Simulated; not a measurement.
**Exchange and kinetic functionals tested on atomic densities: Ba, Br²⁺, Li⁺, Rg, P**

Aim: take each self-consistent density and evaluate many functionals on it, against the exact exchange and kinetic energies of the same orbitals. Every spin shell is full or empty, so the densities are truly spherical.

Program: a radial shooting solver on a logarithmic mesh, Libxc functionals. Level of theory: non-relativistic Kohn-Sham, PBE, spin-polarised, spherical densities, point nucleus; open shells are filled with parallel spins first. These are calculated values, not measurements, unless marked.

## (1) The atom as given

```
species : Ba ([Xe] 6s2), Br²⁺ ([Ar] 3d10 4s2 4p3), Li⁺ ([He]), Rg ([Rn] 5f14 6d10 7s1), P ([Ne] 3s2 3p3)
```

In the logs a row gives level, spin channel, occupation and eigenvalue; Etot, Ekin, Encl (electron-nucleus), Eh (Hartree) and Exc are energies, all in hartree; err is the last residual, it the number of iterations.

## (2) Ba, [Xe] 6s2

The run's settings:

```text
Z 56
configuration [Xe] 6s2
relativity non-relativistic
functional pbe,pbe
spin polarised
nucleus point
```

Log:

```text
1s      1   1.0000       -1307.05078604
2s      1   1.0000        -201.00215628
2p      1   3.0000        -189.65894098
3s      1   1.0000         -42.40376774
3p      1   3.0000         -37.55262994
3d      1   5.0000         -28.52463067
4s      1   1.0000          -8.28251803
4p      1   3.0000          -6.51158632
4d      1   5.0000          -3.43299842
5s      1   1.0000          -1.15403718
5p      1   3.0000          -0.69640137
6s      1   1.0000          -0.11518768
1s      2   1.0000       -1307.05078604
2s      2   1.0000        -201.00215628
2p      2   3.0000        -189.65894098
3s      2   1.0000         -42.40376774
3p      2   3.0000         -37.55262994
3d      2   5.0000         -28.52463067
4s      2   1.0000          -8.28251803
4p      2   3.0000          -6.51158632
4d      2   5.0000          -3.43299842
5s      2   1.0000          -1.15403718
5p      2   3.0000          -0.69640137
6s      2   1.0000          -0.11518768
Etot -7885.7311668715465
Ekin 7883.042506694954
Encl -18675.803368174813
Eh 3098.3032209885514
Exc -191.27352638023888
err 2.7834991321469644e-09
it 14
```

The top filled level is 6s, -3.134 eV. Exact exchange of these orbitals: -189.055 hartree.

Sizes of the orbitals, from the radial functions (bohr):

```tsv
level	occupation	energy (eV)	<r>	outermost maximum (interpolated)	90 % within	nodes
3p	6	-1021.9	0.2964	0.267	0.443	1
3d	10	-776.19	0.2671	0.216	0.417	0
4s	2	-225.38	0.7037	0.653	1.01	3
4p	6	-177.19	0.7282	0.666	1.06	2
4d	10	-93.417	0.7958	0.693	1.20	1
5s	2	-31.403	1.708	1.54	2.45	4
5p	6	-18.950	1.937	1.69	2.83	3
6s	2	-3.134	4.951	4.32	7.22	5
```

The radial density on a logarithmic grid:

```tsv
r (bohr)	4πr²ρ (e/bohr)
0.00123	2.046
0.00195	4.772
0.00310	10.61
0.00497	22.13
0.00791	40.38
0.0126	61.13
0.0200	70.81
0.0318	64.01
0.0510	71.44
0.0811	93.73
0.129	74.56
0.205	78.50
0.329	52.70
0.523	29.45
0.832	24.65
1.32	7.957
2.12	4.206
3.37	0.8652
5.36	0.4329
8.53	0.05835
```

## (3) Br²⁺, [Ar] 3d10 4s2 4p3

The run's settings:

```text
Z 35
configuration [Ar] 3d10 4s2 4p3
relativity non-relativistic
functional pbe,pbe
spin polarised
nucleus point
```

Log:

```text
1s      1   1.0000        -481.86230105
2s      1   1.0000         -62.67943321
2p      1   3.0000         -56.58885229
3s      1   1.0000          -9.31927503
3p      1   3.0000          -7.18856198
3d      1   5.0000          -3.39172386
4s      1   1.0000          -1.55037111
4p      1   3.0000          -1.08047236
1s      2   1.0000        -481.85419870
2s      2   1.0000         -62.67518536
2p      2   3.0000         -56.58119243
3s      2   1.0000          -9.30841971
3p      2   3.0000          -7.17619656
3d      2   5.0000          -3.37601629
4s      2   1.0000          -1.43137658
4p      2   0.0000          -0.96171439
Etot -2572.565556844226
Ekin 2571.1174575181703
Encl -6122.8697220327595
Eh 1069.4628068815834
Exc -90.27609921122072
err 6.414178967105293e-09
it 14
```

Highest occupied level: 4p up at -29.401 eV. Exact exchange of these orbitals: -88.9945 hartree.

## (4) Li⁺, [He]

The run's settings:

```text
Z 3
configuration [He]
relativity non-relativistic
functional pbe,pbe
spin polarised
nucleus point
```

Log:

```text
1s      1   1.0000          -2.21999567
1s      2   1.0000          -2.21999567
Etot -7.256747681063458
Ekin 7.215214852664245
Encl -16.089498134849876
Eh 3.278643699739958
Exc -1.6611080986177846
err 5.713448367572668e-10
it 13
```

1s is the highest filled level (-60.409 eV). Exact exchange of these orbitals: -1.63932 hartree.

## (5) Rg, [Rn] 5f14 6d10 7s1

The run's settings:

```text
Z 111
configuration [Rn] 5f14 6d10 7s1
relativity non-relativistic
functional pbe,pbe
spin polarised
nucleus point
```

Log:

```text
1s      1   1.0000       -5451.68092066
2s      1   1.0000        -982.31892081
2p      1   3.0000        -956.26697807
3s      1   1.0000        -263.63367283
3p      1   3.0000        -250.34854324
3d      1   5.0000        -225.50818703
4s      1   1.0000         -73.74683297
4p      1   3.0000         -67.21081615
4d      1   5.0000         -54.92089874
4f      1   7.0000         -37.60154117
5s      1   1.0000         -17.66240856
5p      1   3.0000         -14.81392370
5d      1   5.0000          -9.64073063
5f      1   7.0000          -3.04805485
6s      1   1.0000          -2.62699153
6p      1   3.0000          -1.70790569
6d      1   5.0000          -0.31840530
7s      1   1.0000          -0.14732712
1s      2   1.0000       -5451.68070802
2s      2   1.0000        -982.31893449
2p      2   3.0000        -956.26695947
3s      2   1.0000        -263.63360858
3p      2   3.0000        -250.34847186
3d      2   5.0000        -225.50815690
4s      2   1.0000         -73.74671670
4p      2   3.0000         -67.21070485
4d      2   5.0000         -54.92081365
4f      2   7.0000         -37.60146848
5s      2   1.0000         -17.66222588
5p      2   3.0000         -14.81371818
5d      2   5.0000          -9.64047254
5f      2   7.0000          -3.04772893
6s      2   1.0000          -2.62687702
6p      2   3.0000          -1.70726605
6d      2   5.0000          -0.31193445
7s      2   0.0000          -0.12333050
Etot -40081.57279791061
Ekin 40074.93591408004
Encl -95033.23883238193
Eh 15468.929114868726
Exc -592.1989944774384
err 7.265552545036261e-09
it 14
```

7s up is the highest filled level (-4.009 eV). Exact exchange of these orbitals: -586.915 hartree.

## (6) P, [Ne] 3s2 3p3

The run's settings:

```text
Z 15
configuration [Ne] 3s2 3p3
relativity non-relativistic
functional pbe,pbe
spin polarised
nucleus point
```

Log:

```text
1s      1   1.0000         -76.34333887
2s      1   1.0000          -6.34691265
2p      1   3.0000          -4.56455854
3s      1   1.0000          -0.54128373
3p      1   3.0000          -0.23129440
1s      2   1.0000         -76.33246883
2s      2   1.0000          -6.33564652
2p      2   3.0000          -4.54921251
3s      2   1.0000          -0.44122550
3p      2   0.0000          -0.13734597
Etot -341.1156816895379
Ekin 340.6539782547415
Encl -812.2109363231998
Eh 153.4528286623395
Exc -23.0115522834191
err 1.6705164309915583e-10
it 14
```

The top filled level is 3p up, -6.294 eV. Exact exchange of these orbitals: -22.6052 hartree.

## (7) Summary of results

```tsv
error in magnitude (%)	Ba	Br²⁺	Li⁺	Rg	P
exchange, LDA	-4.65	-5.57	-13.90	-3.29	-8.08
exchange, B88	+0.02	+0.11	-0.20	+0.02	+0.00
exchange, revPBE	-0.30	-0.17	+0.11	-0.29	-0.09
exchange, PW86	-0.23	+0.10	+0.49	-0.52	+0.55
exchange, OPTX	+1.33	+0.91	-0.08	+2.24	+0.03
exchange, SCAN	+0.13	+0.28	+0.37	-0.06	+0.29
exchange, r2SCAN	-0.14	+0.01	+0.37	-0.27	+0.04
exchange, MS2	-0.62	-0.38	+0.50	-0.71	+0.14
exchange, TASK	-2.22	-2.42	+0.37	-1.62	-2.97
kinetic, Thomas-Fermi	-5.15	-5.95	-9.95	-4.14	-7.37
kinetic, von Weizsacker	-59.95	-53.15	+0.00	-68.31	-38.08
kinetic, LC94	+0.04	+0.02	+0.77	+0.04	+0.19
kinetic, revAPBEK	+0.25	+0.32	+1.56	+0.17	+0.70
kinetic, Thakkar	-0.64	-0.49	+1.04	-0.86	+0.00
kinetic, Pearson	-0.92	-1.10	-3.73	-0.74	-1.59
kinetic, LKT	+18.34	+22.06	+60.45	+14.08	+31.39
kinetic, PG1	+14.37	+17.44	+52.90	+10.94	+25.48
kinetic, DePristo-Kress	-0.14	-0.09	+1.07	-0.20	+0.08
```

In words: Negative means that the magnitude is too small. For exchange the mean absolute error is least for B88 (0.07 %) and largest for LDA (7.10 %). Among the orbital-free kinetic functionals LC94 (0.21 %) does best and von Weizsacker (43.90 %) worst. The functionals are evaluated on one density each, not self-consistently.

Cost: 5 timed runs behind this took 0.07 to 0.4 s of wall time each (median 0.19 s), on one thread (processor not recorded).
